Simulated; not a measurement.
# Si3MoPt2: one candidate of a structure search, part 2 of 4

The task: take a trial cell of Si3MoPt2 to zero force and stress.

DFT PBE, scalar-relativistic, plane waves, PAW. Earlier steps stand in the parts before.

## 3. A loose first relaxation

The input, input.yaml:

```yaml
crystal:
  lattice:
    - [3.79812394, 0.0, 0.0]
    - [-1.89906197, 3.28927182, 0.0]
    - [0.0, 0.0, 7.46618521]
  atoms:
    - { symbol: Si, position: [0.33333333, 0.66666667, 0.34578662] }
    - { symbol: Si, position: [0.33333333, 0.66666667, 0.65421338] }
    - { symbol: Si, position: [0.0, 0.0, 0.0] }
    - { symbol: Mo, position: [0.66666667, 0.33333333, 0.0] }
    - { symbol: Pt, position: [0.0, 0.0, 0.5] }
    - { symbol: Pt, position: [0.66666667, 0.33333333, 0.5] }
basis:
  ecutwfc: 420
kpoints:
  mp_grid: { grid: [6, 6, 4] }
hamiltonian:
  xc: pbe
scf:
  occupations: { method: gaussian, width: 0.1 }
  lower_state_search: "off"
output:
  forces: true
  stress: true
  eigenvalues: true
relax:
  adjacent_minimum: "off"
  f_tol: 0.04
  max_steps: 70
  cell: { stress_tol: 0.4 }
```

Started as:

```sh
dft run input.yaml --threads 1 --pin off --max-ram 2560MiB --backend cpu --events-out ev --progress --plain --runs-dir out
```

The program printed:

```text
Warning: RAYON_NUM_THREADS=1 ignored (pool sized by the plan → 1); use --threads N
Engine: dft, aarch64-unknown-linux-gnu
Pseudopotentials: kind: paw
Pseudopotential: Si, paw, valence charge 4, recommended cutoff 420 eV (normal), Si.paw
Pseudopotential: Mo, paw, valence charge 14, recommended cutoff 420 eV (normal), Mo.paw
Pseudopotential: Pt, paw, valence charge 18, recommended cutoff 420 eV (normal), Pt.paw
Functional definition: PBE
  parameter kappa = 0.804
  parameter beta = 0.06672455060314922
  exchange = pbe_x(kappa = kappa, mu = beta*pi^2/3)
  correlation = pbe_c(beta = beta)
Crystal: 6 atoms, lattice volume = 93.276 Å³
Basis set: ecut = 420 eV, 1813 PW (Γ), exchange–correlation on 54×54×100 points (8 copies of the dense FFT grid, shifted against one another)
Bands: 38, of which v1, the nominal top of the filled ones, is band 31 counted from 1 (30 counted from 0)
Symmetry: 12 space group operations
Space group: P-6m2 (ITA 187), of the structure as read, at distance tolerance 4.5e-5 Å
k-points: 21 of 144 (time reversal used)
Non-local potential: Si, projectors of the file, l = 0: 2, l = 1: 2, l = 2: 2
Non-local potential: Mo, projectors of the file, l = 0: 3, l = 1: 2, l = 2: 2, l = 3: 1
Non-local potential: Pt, projectors of the file, l = 0: 3, l = 1: 2, l = 2: 2, l = 3: 1
PAW form: soft (Blöchl's): semilocal exchange-correlation on the pseudo side does not see the compensation charge
PAW one-centre angular grid: Si, 110 points (default); XC on 64 Gauss nodes
PAW one-centre angular grid: Mo, 590 points (default); XC on 64 Gauss nodes
PAW one-centre angular grid: Pt, 590 points (default); XC on 64 Gauss nodes
Initial density: superposition of atomic densities (neutral atoms: chi_scale 0, normalization atom), corrected by the library's trained network
Initial wavefunctions: pseudopotential atomic-orbital guess
Functional: x = pbe(κ = 0.804, μ = 0.2195149727645171), c = pbe(β = 0.06672455060314922)
SCF iter   1: F=—  HF=-31897.843491 eV  |F-HF|=—  |Δ(HF+E_count)|=         —  Δρ=1.30e-2  dr2=1.06e-1  ethr=1.77e-3  ⟨swp⟩=6.4  Hψ=3332  notcnv=0  defer=1
preconditioner: auto → Kerker (q_TF=auto, 2.549 Å⁻¹)  [metal: Δε(μ)=0.047 eV  Ē_g=7.676 eV  σ=0.100 eV  W_gap=0.26  n_scr=36 (ndim 8)  ℏωp=23.7 eV  f_vac=0.000  D(μ)=6.02/eV (n_scr^D=68)]
SCF iter   2: F=—  HF=-31897.833677 eV  |F-HF|=—  |Δ(HF+E_count)|=   9.81e-3  Δρ=7.08e-3  dr2=5.57e-2  ethr=1.71e-4  ⟨swp⟩=1.0  Hψ=966  notcnv=0  defer=2
SCF iter   3: F=—  HF=-31897.826422 eV  |F-HF|=—  |Δ(HF+E_count)|=   7.25e-3  Δρ=1.18e-3  dr2=2.76e-3  ethr=8.98e-5  ⟨swp⟩=1.2  Hψ=777  notcnv=0  defer=2
SCF iter   4: F=—  HF=-31897.826050 eV  |F-HF|=—  |Δ(HF+E_count)|=   3.72e-4  Δρ=5.72e-4  dr2=1.24e-3  ethr=4.46e-6  ⟨swp⟩=2.1  Hψ=1127  notcnv=0  defer=2
SCF iter   5: F=—  HF=-31897.825930 eV  |F-HF|=—  |Δ(HF+E_count)|=   1.19e-4  Δρ=1.73e-4  dr2=7.31e-5  ethr=2.00e-6  ⟨swp⟩=1.0  Hψ=773  notcnv=0  defer=2
SCF iter   6: F=—  HF=-31897.825892 eV  |F-HF|=—  |Δ(HF+E_count)|=   3.82e-5  Δρ=7.18e-5  dr2=1.41e-5  ethr=1.18e-7  ⟨swp⟩=2.2  Hψ=1131  notcnv=0  defer=2
SCF iter   7: F=—  HF=-31897.825892 eV  |F-HF|=—  |Δ(HF+E_count)|=   6.02e-7  Δρ=1.46e-5  dr2=2.77e-7  ethr=2.27e-8  ⟨swp⟩=2.0  Hψ=908  notcnv=0  defer=2
SCF iter   8: F=-31897.825892 eV  HF=-31897.825892 eV  |F-HF|=2.26e-10  |Δ(HF+E_count)|=   8.73e-9  Δρ=2.70e-6  dr2=6.33e-9  ethr=1.61e-10  ⟨swp⟩=9.5  Hψ=3108  notcnv=0
SCF 1 converged in 8 iterations: F = -31897.825892 eV  dr2 = 6.33e-9
relax step   1: F+E_penalty+E_count = -31897.82589170 eV  Δ(F+E_penalty+E_count) = +0.000e0 eV  max|allowed force component| = 6.462e0 eV/Å  Δτ_max = 0.0000 Å  P = +71.193 GPa  Ω = 93.276 Å³  (8 SCF iters, dr2 threshold 1.00e-7 eV, accepted)
Crystal: 6 atoms, lattice volume = 102.111 Å³
Basis set: ecut = 420 eV, 2017 PW (Γ), exchange–correlation on 54×54×100 points (8 copies of the dense FFT grid, shifted against one another)
Initial density: handed on by an earlier stage of this run
Initial wavefunctions: those handed on with the density
SCF iter   1: F=—  HF=-31903.059901 eV  |F-HF|=—  |Δ(HF+E_count)|=         —  Δρ=3.54e-2  dr2=6.05e0  ethr=3.10e-3  ⟨swp⟩=7.3  Hψ=3304  notcnv=0
preconditioner: auto → Kerker (q_TF=auto, 2.511 Å⁻¹)  [metal: Δε(μ)=0.018 eV  Ē_g=6.958 eV  σ=0.100 eV  W_gap=0.10  n_scr=34 (ndim 8)  ℏωp=22.7 eV  f_vac=0.000  D(μ)=5.16/eV (n_scr^D=36)]
SCF iter   2: F=—  HF=-31902.814179 eV  |F-HF|=—  |Δ(HF+E_count)|=   2.46e-1  Δρ=1.64e-2  dr2=1.58e0  ethr=3.10e-3  ⟨swp⟩=1.0  Hψ=966  notcnv=0
SCF iter   3: F=—  HF=-31902.737266 eV  |F-HF|=—  |Δ(HF+E_count)|=   7.69e-2  Δρ=9.02e-3  dr2=8.77e-2  ethr=2.55e-3  ⟨swp⟩=1.0  Hψ=769  notcnv=0
SCF iter   4: F=—  HF=-31902.740050 eV  |F-HF|=—  |Δ(HF+E_count)|=   2.78e-3  Δρ=1.12e-2  dr2=4.34e-1  ethr=1.41e-4  ⟨swp⟩=2.3  Hψ=1439  notcnv=0  defer=28
SCF iter   5: F=—  HF=-31902.723789 eV  |F-HF|=—  |Δ(HF+E_count)|=   1.63e-2  Δρ=1.24e-3  dr2=6.27e-3  ethr=1.41e-4  ⟨swp⟩=1.0  Hψ=770  notcnv=0  defer=28
SCF iter   6: F=—  HF=-31902.723436 eV  |F-HF|=—  |Δ(HF+E_count)|=   3.53e-4  Δρ=2.09e-4  dr2=6.99e-5  ethr=1.01e-5  ⟨swp⟩=1.0  Hψ=770  notcnv=0  defer=28
SCF iter   7: F=—  HF=-31902.723453 eV  |F-HF|=—  |Δ(HF+E_count)|=   1.75e-5  Δρ=7.00e-5  dr2=9.75e-6  ethr=1.13e-7  ⟨swp⟩=2.0  Hψ=1064  notcnv=0  defer=28
SCF iter   8: F=—  HF=-31902.723452 eV  |F-HF|=—  |Δ(HF+E_count)|=   5.65e-7  Δρ=4.46e-5  dr2=4.29e-6  ethr=1.57e-8  ⟨swp⟩=2.0  Hψ=1123  notcnv=0  defer=28
SCF iter   9: F=-31902.723452 eV  HF=-31902.723452 eV  |F-HF|=4.06e-8  |Δ(HF+E_count)|=   2.10e-7  Δρ=5.98e-6  dr2=7.63e-8  ethr=9.68e-10  ⟨swp⟩=8.4  Hψ=3124  notcnv=0
SCF 2 converged in 9 iterations: F = -31902.723452 eV  dr2 = 7.63e-8
relax step   2: F+E_penalty+E_count = -31902.72345224 eV  Δ(F+E_penalty+E_count) = -4.898e0 eV  max|allowed force component| = 3.559e0 eV/Å  Δτ_max = 0.0693 Å  P = +29.950 GPa  Ω = 102.111 Å³  energy of the carried Pulay correction = -3.479e-3 eV  (9 SCF iters, dr2 threshold 6.00e-7 eV, accepted)
Crystal: 6 atoms, lattice volume = 103.689 Å³
Basis set: ecut = 420 eV, 2027 PW (Γ), exchange–correlation on 54×54×100 points (8 copies of the dense FFT grid, shifted against one another)
iter 1 solved again at ethr=2.09e-4 eV; its pass at ethr=3.10e-3 eV (dr2=1.30e-1 eV) is discarded
SCF iter   1: F=—  HF=-31905.073867 eV  |F-HF|=—  |Δ(HF+E_count)|=         —  Δρ=8.47e-3  dr2=1.29e-1  ethr=2.09e-4  ⟨swp⟩=1.0  Hψ=4137  notcnv=0
preconditioner: auto → Kerker (q_TF=auto, 2.504 Å⁻¹)  [metal: Δε(μ)=0.009 eV  Ē_g=6.374 eV  σ=0.100 eV  W_gap=0.05  n_scr=22 (ndim 8)  ℏωp=22.5 eV  f_vac=0.000  D(μ)=5.93/eV (n_scr^D=66)]
SCF iter   2: F=—  HF=-31905.058133 eV  |F-HF|=—  |Δ(HF+E_count)|=   1.57e-2  Δρ=5.03e-3  dr2=5.00e-2  ethr=2.08e-4  ⟨swp⟩=1.0  Hψ=798  notcnv=0
SCF iter   3: F=—  HF=-31905.047519 eV  |F-HF|=—  |Δ(HF+E_count)|=   1.06e-2  Δρ=1.06e-3  dr2=3.81e-3  ethr=8.06e-5  ⟨swp⟩=2.2  Hψ=1154  notcnv=0
SCF iter   4: F=—  HF=-31905.047090 eV  |F-HF|=—  |Δ(HF+E_count)|=   4.29e-4  Δρ=3.22e-4  dr2=3.20e-4  ethr=6.15e-6  ⟨swp⟩=1.0  Hψ=799  notcnv=0
SCF iter   5: F=—  HF=-31905.047075 eV  |F-HF|=—  |Δ(HF+E_count)|=   1.53e-5  Δρ=9.26e-5  dr2=3.78e-5  ethr=5.16e-7  ⟨swp⟩=2.0  Hψ=957  notcnv=0
SCF iter   6: F=—  HF=-31905.047071 eV  |F-HF|=—  |Δ(HF+E_count)|=   3.09e-6  Δρ=2.23e-5  dr2=1.11e-6  ethr=6.09e-8  ⟨swp⟩=1.5  Hψ=809  notcnv=0
SCF iter   7: F=-31905.047071 eV  HF=-31905.047071 eV  |F-HF|=1.06e-7  |Δ(HF+E_count)|=   1.28e-7  Δρ=8.45e-6  dr2=1.82e-7  ethr=9.68e-10  ⟨swp⟩=5.1  Hψ=3054  notcnv=0
SCF 3 converged in 7 iterations: F = -31905.047071 eV  dr2 = 1.82e-7
relax step   3: F+E_penalty+E_count = -31905.04707120 eV  Δ(F+E_penalty+E_count) = -2.324e0 eV  max|allowed force component| = 2.050e0 eV/Å  Δτ_max = 0.1262 Å  P = +11.298 GPa  Ω = 103.689 Å³  energy of the carried Pulay correction = -4.068e-3 eV  (7 SCF iters, dr2 threshold 6.00e-7 eV, accepted)
[... from here on, the SCF cycles and remarks between the steps are left out ...]
relax step   4: F+E_penalty+E_count = -31906.15252434 eV  Δ(F+E_penalty+E_count) = -1.105e0 eV  max|allowed force component| = 1.336e0 eV/Å  Δτ_max = 0.1059 Å  P = +3.620 GPa  Ω = 102.258 Å³  energy of the carried Pulay correction = -3.535e-3 eV  (6 SCF iters, dr2 threshold 6.00e-7 eV, accepted)
relax step   5: F+E_penalty+E_count = -31906.88338217 eV  Δ(F+E_penalty+E_count) = -7.309e-1 eV  max|allowed force component| = 1.029e0 eV/Å  Δτ_max = 0.0896 Å  P = +0.633 GPa  Ω = 99.350 Å³  energy of the carried Pulay correction = -2.426e-3 eV  (6 SCF iters, dr2 threshold 6.00e-7 eV, accepted)
relax step   6: F+E_penalty+E_count = -31907.41369744 eV  Δ(F+E_penalty+E_count) = -5.303e-1 eV  max|allowed force component| = 7.931e-1 eV/Å  Δτ_max = 0.1146 Å  P = +3.794 GPa  Ω = 93.861 Å³  energy of the carried Pulay correction = -2.408e-4 eV  (7 SCF iters, dr2 threshold 6.00e-7 eV, accepted)
relax step   7: F+E_penalty+E_count = -31907.74672034 eV  Δ(F+E_penalty+E_count) = -3.330e-1 eV  max|allowed force component| = 6.744e-1 eV/Å  Δτ_max = 0.0826 Å  P = +4.213 GPa  Ω = 90.863 Å³  energy of the carried Pulay correction = +1.008e-3 eV  (6 SCF iters, dr2 threshold 6.00e-7 eV, accepted)
relax step   8: F+E_penalty+E_count = -31907.86783933 eV  Δ(F+E_penalty+E_count) = -1.211e-1 eV  max|allowed force component| = 2.710e-1 eV/Å  Δτ_max = 0.1093 Å  P = +1.431 GPa  Ω = 91.159 Å³  energy of the carried Pulay correction = +8.831e-4 eV  (6 SCF iters, dr2 threshold 6.00e-7 eV, accepted)
relax step   9: F+E_penalty+E_count = -31907.89133612 eV  Δ(F+E_penalty+E_count) = -2.350e-2 eV  max|allowed force component| = 5.060e-3 eV/Å  Δτ_max = 0.0723 Å  P = +0.570 GPa  Ω = 91.154 Å³  energy of the carried Pulay correction = +8.850e-4 eV  (6 SCF iters, dr2 threshold 6.00e-7 eV, accepted)
relax step  10: F+E_penalty+E_count = -31907.89158846 eV  Δ(F+E_penalty+E_count) = -2.523e-4 eV  max|allowed force component| = 5.033e-3 eV/Å  Δτ_max = 0.0027 Å  P = -0.205 GPa  Ω = 91.553 Å³  energy of the carried Pulay correction = +7.170e-4 eV  (6 SCF iters, dr2 threshold 6.00e-7 eV, accepted)
relax step  11: F+E_penalty+E_count = -31907.94094127 eV  Δ(F+E_penalty+E_count) = -4.935e-2 eV  max|allowed force component| = 4.011e-3 eV/Å  Δτ_max = 0.0000 Å  P = +0.704 GPa  Ω = 91.553 Å³  stress off target by 1.22e0 GPa  SCF on the basis re-selected at this cell (its energy is not comparable with the rows above)  (6 SCF iters)
relax step  12: F+E_penalty+E_count = -31907.94603427 eV  Δ(F+E_penalty+E_count) = -5.093e-3 eV  max|allowed force component| = 5.215e-2 eV/Å  Δτ_max = 0.0029 Å  P = +0.122 GPa  Ω = 91.757 Å³  energy of the carried Pulay correction = -7.796e-5 eV  (6 SCF iters, dr2 threshold 6.00e-7 eV, accepted)
relax step  13: F+E_penalty+E_count = -31907.94717554 eV  Δ(F+E_penalty+E_count) = -1.141e-3 eV  max|allowed force component| = 1.860e-3 eV/Å  Δτ_max = 0.0151 Å  P = -0.063 GPa  Ω = 91.828 Å³  energy of the carried Pulay correction = -1.078e-4 eV  (6 SCF iters, dr2 threshold 1.70e-7 eV, accepted)
iter 1 solved again at ethr=1.66e-7 eV; its pass at ethr=3.10e-3 eV (dr2=1.03e-4 eV) is discarded
SCF iter   1: F=—  HF=-31907.947213 eV  |F-HF|=—  |Δ(HF+E_count)|=         —  Δρ=5.74e-5  dr2=1.43e-7  ethr=1.66e-7  ⟨swp⟩=3.0  Hψ=5005  notcnv=0
preconditioner: auto → Kerker (q_TF=auto, 2.555 Å⁻¹)  [metal: Δε(μ)=0.028 eV  Ē_g=6.386 eV  σ=0.100 eV  W_gap=0.16  n_scr=22 (ndim 8)  ℏωp=23.9 eV  f_vac=0.000  D(μ)=3.97/eV (n_scr^D=22)]
SCF iter   2: F=—  HF=-31907.947224 eV  |F-HF|=—  |Δ(HF+E_count)|=   1.14e-5  Δρ=2.89e-5  dr2=3.40e-8  ethr=2.30e-10  ⟨swp⟩=2.0  Hψ=1249  notcnv=0
iter 3 did not close the SCF: its close was put off for the readings that it lacked (scf_convergence_deferred on its scf_iter line)
SCF iter   3: F=-31907.947226 eV  HF=-31907.947226 eV  |F-HF|=8.61e-9  |Δ(HF+E_count)|=   1.40e-6  Δρ=2.64e-6  dr2=1.47e-9  ethr=5.48e-11  ⟨swp⟩=2.6  Hψ=1396  notcnv=0
iter 4 did not close the SCF: its close was put off for the readings that it lacked (scf_convergence_deferred on its scf_iter line)
SCF iter   4: F=-31907.947226 eV  HF=-31907.947226 eV  |F-HF|=3.64e-12  |Δ(HF+E_count)|=   9.44e-9  Δρ=2.06e-7  dr2=3.48e-11  ethr=2.38e-12  ⟨swp⟩=2.1  Hψ=1037  notcnv=0
iter 5 did not close the SCF: its close was put off for the readings that it lacked (scf_convergence_deferred on its scf_iter line)
SCF iter   5: F=-31907.947226 eV  HF=-31907.947226 eV  |F-HF|=3.64e-12  |Δ(HF+E_count)|=  3.64e-12  Δρ=5.61e-8  dr2=4.14e-12  ethr=1.00e-12  ⟨swp⟩=1.0  Hψ=798  notcnv=0
iter 6 did not close the SCF: its close was put off for the readings that it lacked (scf_convergence_deferred on its scf_iter line)
SCF iter   6: F=-31907.947226 eV  HF=-31907.947226 eV  |F-HF|=3.64e-12  |Δ(HF+E_count)|=    0.00e0  Δρ=1.21e-8  dr2=1.74e-13  ethr=1.00e-12  ⟨swp⟩=1.0  Hψ=798  notcnv=0
SCF iter   7: F=-31907.947226 eV  HF=-31907.947226 eV  |F-HF|=0.00e0  |Δ(HF+E_count)|=  3.64e-12  Δρ=2.89e-9  dr2=9.97e-15  ethr=1.00e-12  ⟨swp⟩=1.0  Hψ=1690  notcnv=0
SCF 14 converged in 7 iterations: F = -31907.947226 eV  dr2 = 9.97e-15
relax step  14: F+E_penalty+E_count = -31907.94722566 eV  Δ(F+E_penalty+E_count) = -5.012e-5 eV  max|allowed force component| = 1.815e-3 eV/Å  Δτ_max = 0.0000 Å  P = -0.064 GPa  Ω = 91.828 Å³  stress off target by 9.11e-2 GPa  SCF on the basis re-selected at this cell (its energy is not comparable with the rows above)  (7 SCF iters)
basis re-selected at this cell: Δ(F+E_penalty+E_count) = -5.012e-5 eV, ΔP = -0.001 GPa vs the last step (what re-selecting the basis moved, of the pressure what is left beyond the Pulay correction that the steps carried, after the strain that the cell walked since its last selection, with what the two solves' SCF thresholds leave and, on support functions, any second-order correction that the steps lacked; it is no measure of the basis error at this ecutwfc). This SCF's stress stands 9.11e-2 GPa from its target on what of the cell is left free (relax.cell.stress_tol is 4.00e-1 GPa) and its largest allowed force component is 1.82e-3 eV/Å (relax.f_tol is 4.00e-2 eV/Å): within both
SCF converged after 7 iterations
Free energy (F): -31907.947226 eV
Harris-Foulkes:  -31907.947226 eV  (|F-HF|=0.00e0)
Internal energy: -31907.927385 eV  (E = F + TS)
E sigma→0 (E₀):  -31907.937305 eV
Entropy (-TS):   -0.019841 eV (-3.307 meV/atom)
Fermi energy:    16.357490 eV
--- Per-component energies (eV) ---
  E_band       = -506.565057
  E_kinetic    = 1844.101772
  E_local      = -6013.342377  (includes V_loc(G=0)·N_el)
  E_nonlocal   = 618.803598
  E_hartree    = 2375.864829
  E_xc         = -874.876168
  E_vxc        = -978.071682  (∫ρ·V_xc dr)
  E_paw        = -23647.705310  (= ΣΔE_a)
  E_vpaw       = -729.786483  (= ΣTr[D̂ρ^β])
  E_aug_tail   = 0.000451  (compensation charges beyond the density's cutoff)
  E_ewald      = -6210.774181
  E_smearing   = -0.019841  (= −TS)
  E_closure    = -0.000000  (closes the sum)
  Σ components = -31907.947226   (vs F -31907.947226, Δ=0.00e0)
--- Forces (eV/Å), atoms counted from 1 ---
  atom   1  Si    -0.00000000     0.00000000     0.00181514
  atom   2  Si     0.00000000     0.00000000    -0.00181514
  atom   3  Si    -0.00000000     0.00000000    -0.00000000
  atom   4  Mo    -0.00000000    -0.00000000     0.00000000
  atom   5  Pt     0.00000000     0.00000000    -0.00000000
  atom   6  Pt    -0.00000000    -0.00000000     0.00000000
  max |Σ_I F_I| component: 3.03e-16 eV/Å
--- Stress (GPa, compression-positive) ---
       -0.050955       0.000000      -0.000000
        0.000000      -0.050955       0.000000
       -0.000000       0.000000      -0.091120
  P = ⅓ Tr σ = -0.0643 GPa (-0.643 kbar)
--- Band table (eV; the first three rows and the last of 21) ---
  k-point 0: bands = ["-82.3629", "-82.0249", "-44.4331", "-36.7352", "-36.7352", "-36.6044", "-36.2482", "-36.2482", "-36.2383", "-18.6735", "-18.5046", "-18.5046", "3.9574", "8.0193", "9.4172", "10.7568", "10.7568", "11.2805", "11.4258", "11.4258", "12.0877", "12.3775", "12.3775", "12.9996", "12.9996", "13.1966", "13.1966", "14.4877", "16.5919", "16.5919", "17.0289", "17.3237", "17.3237", "17.6908", "19.4166", "19.4166", "19.8262", "19.8262"]
  k-point 1: bands = ["-82.3629", "-82.0249", "-44.4336", "-36.7352", "-36.7352", "-36.6026", "-36.2482", "-36.2482", "-36.2384", "-18.6821", "-18.5048", "-18.5048", "4.2901", "6.7814", "10.2822", "10.8655", "10.8655", "11.5719", "11.5719", "11.8468", "12.0976", "12.0976", "12.5212", "12.5212", "12.8282", "14.0226", "14.0226", "14.0872", "15.7715", "15.7715", "15.8877", "17.8456", "17.8456", "18.0740", "18.9218", "18.9218", "19.9653", "20.3724"]
  k-point 2: bands = ["-82.3629", "-82.0249", "-44.4341", "-36.7351", "-36.7351", "-36.6008", "-36.2482", "-36.2482", "-36.2384", "-18.6907", "-18.5050", "-18.5050", "5.0603", "5.5162", "10.8527", "11.1845", "11.1845", "11.2903", "11.2903", "12.0951", "12.0951", "12.4044", "12.4044", "12.4814", "13.3290", "14.0501", "14.4827", "14.4827", "15.1958", "15.1958", "15.4278", "17.6976", "18.0796", "18.1554", "18.1554", "18.5483", "18.5483", "20.7652"]
  k-point 20: bands = ["-82.3609", "-82.0269", "-44.4337", "-36.7706", "-36.6403", "-36.5956", "-36.3459", "-36.2437", "-36.2115", "-18.6892", "-18.5144", "-18.5135", "6.9570", "7.0903", "7.8201", "9.5446", "10.2470", "10.4758", "11.3659", "11.5892", "11.7261", "12.2743", "12.5166", "13.3042", "13.5351", "13.8644", "14.7115", "15.2852", "15.4081", "15.4716", "15.7061", "16.2840", "16.5909", "17.9695", "19.0960", "20.5019", "20.8206", "21.0723"]
--- Relaxed structure (12 steps of the walk, 12 accepted, 2 SCFs on fresh bases) ---
  F+E_penalty+E_count = -31907.94722566 eV   max|allowed force component| = 1.815e-3 eV/Å   (the final SCF, on the basis selected at the relaxed cell)
  cell:  # Å, volume = 91.8278 Å³
    - [4.436835488999245, -7.849680867177894e-33, -5.914143119106633e-34]
    - [-2.2184177444996225, 3.842412245885698, -6.719271372295989e-18]
    - [1.3739537812833146e-33, -1.5251802616682127e-17, 5.3863779528233]
  atoms:
    - { symbol: Si, position: [0.33333333333333326, 0.6666666666666665, 0.24466265587116007] }
    - { symbol: Si, position: [0.33333333333333326, 0.6666666666666665, 0.7553373441288398] }
    - { symbol: Si, position: [-3.0443669220591695e-34, -3.27453329429622e-33, -6.19584049840559e-19] }
    - { symbol: Mo, position: [0.6666666666666665, 0.33333333333333326, -6.195840498405592e-19] }
    - { symbol: Pt, position: [-1.1555579666323415e-33, -1.925929944387236e-33, 0.49999999999999994] }
    - { symbol: Pt, position: [0.6666666666666665, 0.33333333333333326, 0.49999999999999994] }
```

Run time: 86 s. Hardware: 1 thread of Arm Neoverse V2, shared host; peak memory 0.36 GiB.

Relaxation path:

| step | energy from step 1 (eV/cell) | largest force component (eV/Å) | pressure (GPa) | volume (Å³) |
| --- | --- | --- | --- | --- |
| 1 | 0.0000 | 6.4624 | 71.19 | 93.28 |
| 2 | -4.8976 | 3.5594 | 29.95 | 102.11 |
| 3 | -7.2212 | 2.0499 | 11.30 | 103.69 |
| 4 | -8.3266 | 1.3357 | 3.62 | 102.26 |
| 5 | -9.0575 | 1.0288 | 0.63 | 99.35 |
| 6 | -9.5878 | 0.7931 | 3.79 | 93.86 |
| 7 | -9.9208 | 0.6744 | 4.21 | 90.86 |
| 8 | -10.0419 | 0.2710 | 1.43 | 91.16 |
| 9 | -10.0654 | 0.0051 | 0.57 | 91.15 |
| 10 | -10.0657 | 0.0050 | -0.21 | 91.55 |
| 11 | -10.1150 | 0.0040 | 0.70 | 91.55 |
| 12 | -10.1201 | 0.0522 | 0.12 | 91.76 |
| 13 | -10.1213 | 0.0019 | -0.06 | 91.83 |
| 14 | -10.1213 | 0.0018 | -0.06 | 91.83 |

Step 1 is the start. Steps 11, 14 each repeat the geometry before them on a plane-wave basis chosen anew, so the energy can jump there without any move.

|  | before | after | change |
| --- | --- | --- | --- |
| a (Å) | 3.798 | 4.437 | +16.8 % |
| b (Å) | 3.798 | 4.437 | +16.8 % |
| c (Å) | 7.466 | 5.386 | -27.9 % |
| volume (Å³/atom) | 15.55 | 15.30 | -1.6 % |
| shortest distance (Å) | 2.193 | 2.562 | +16.8 % |
| space group (0.01 Å) | P-6m2 | P-6m2 | same |

The run keeps the 12 symmetry operations of the start, so it could not have lowered the symmetry.

(Continued in part 3 of 4.)
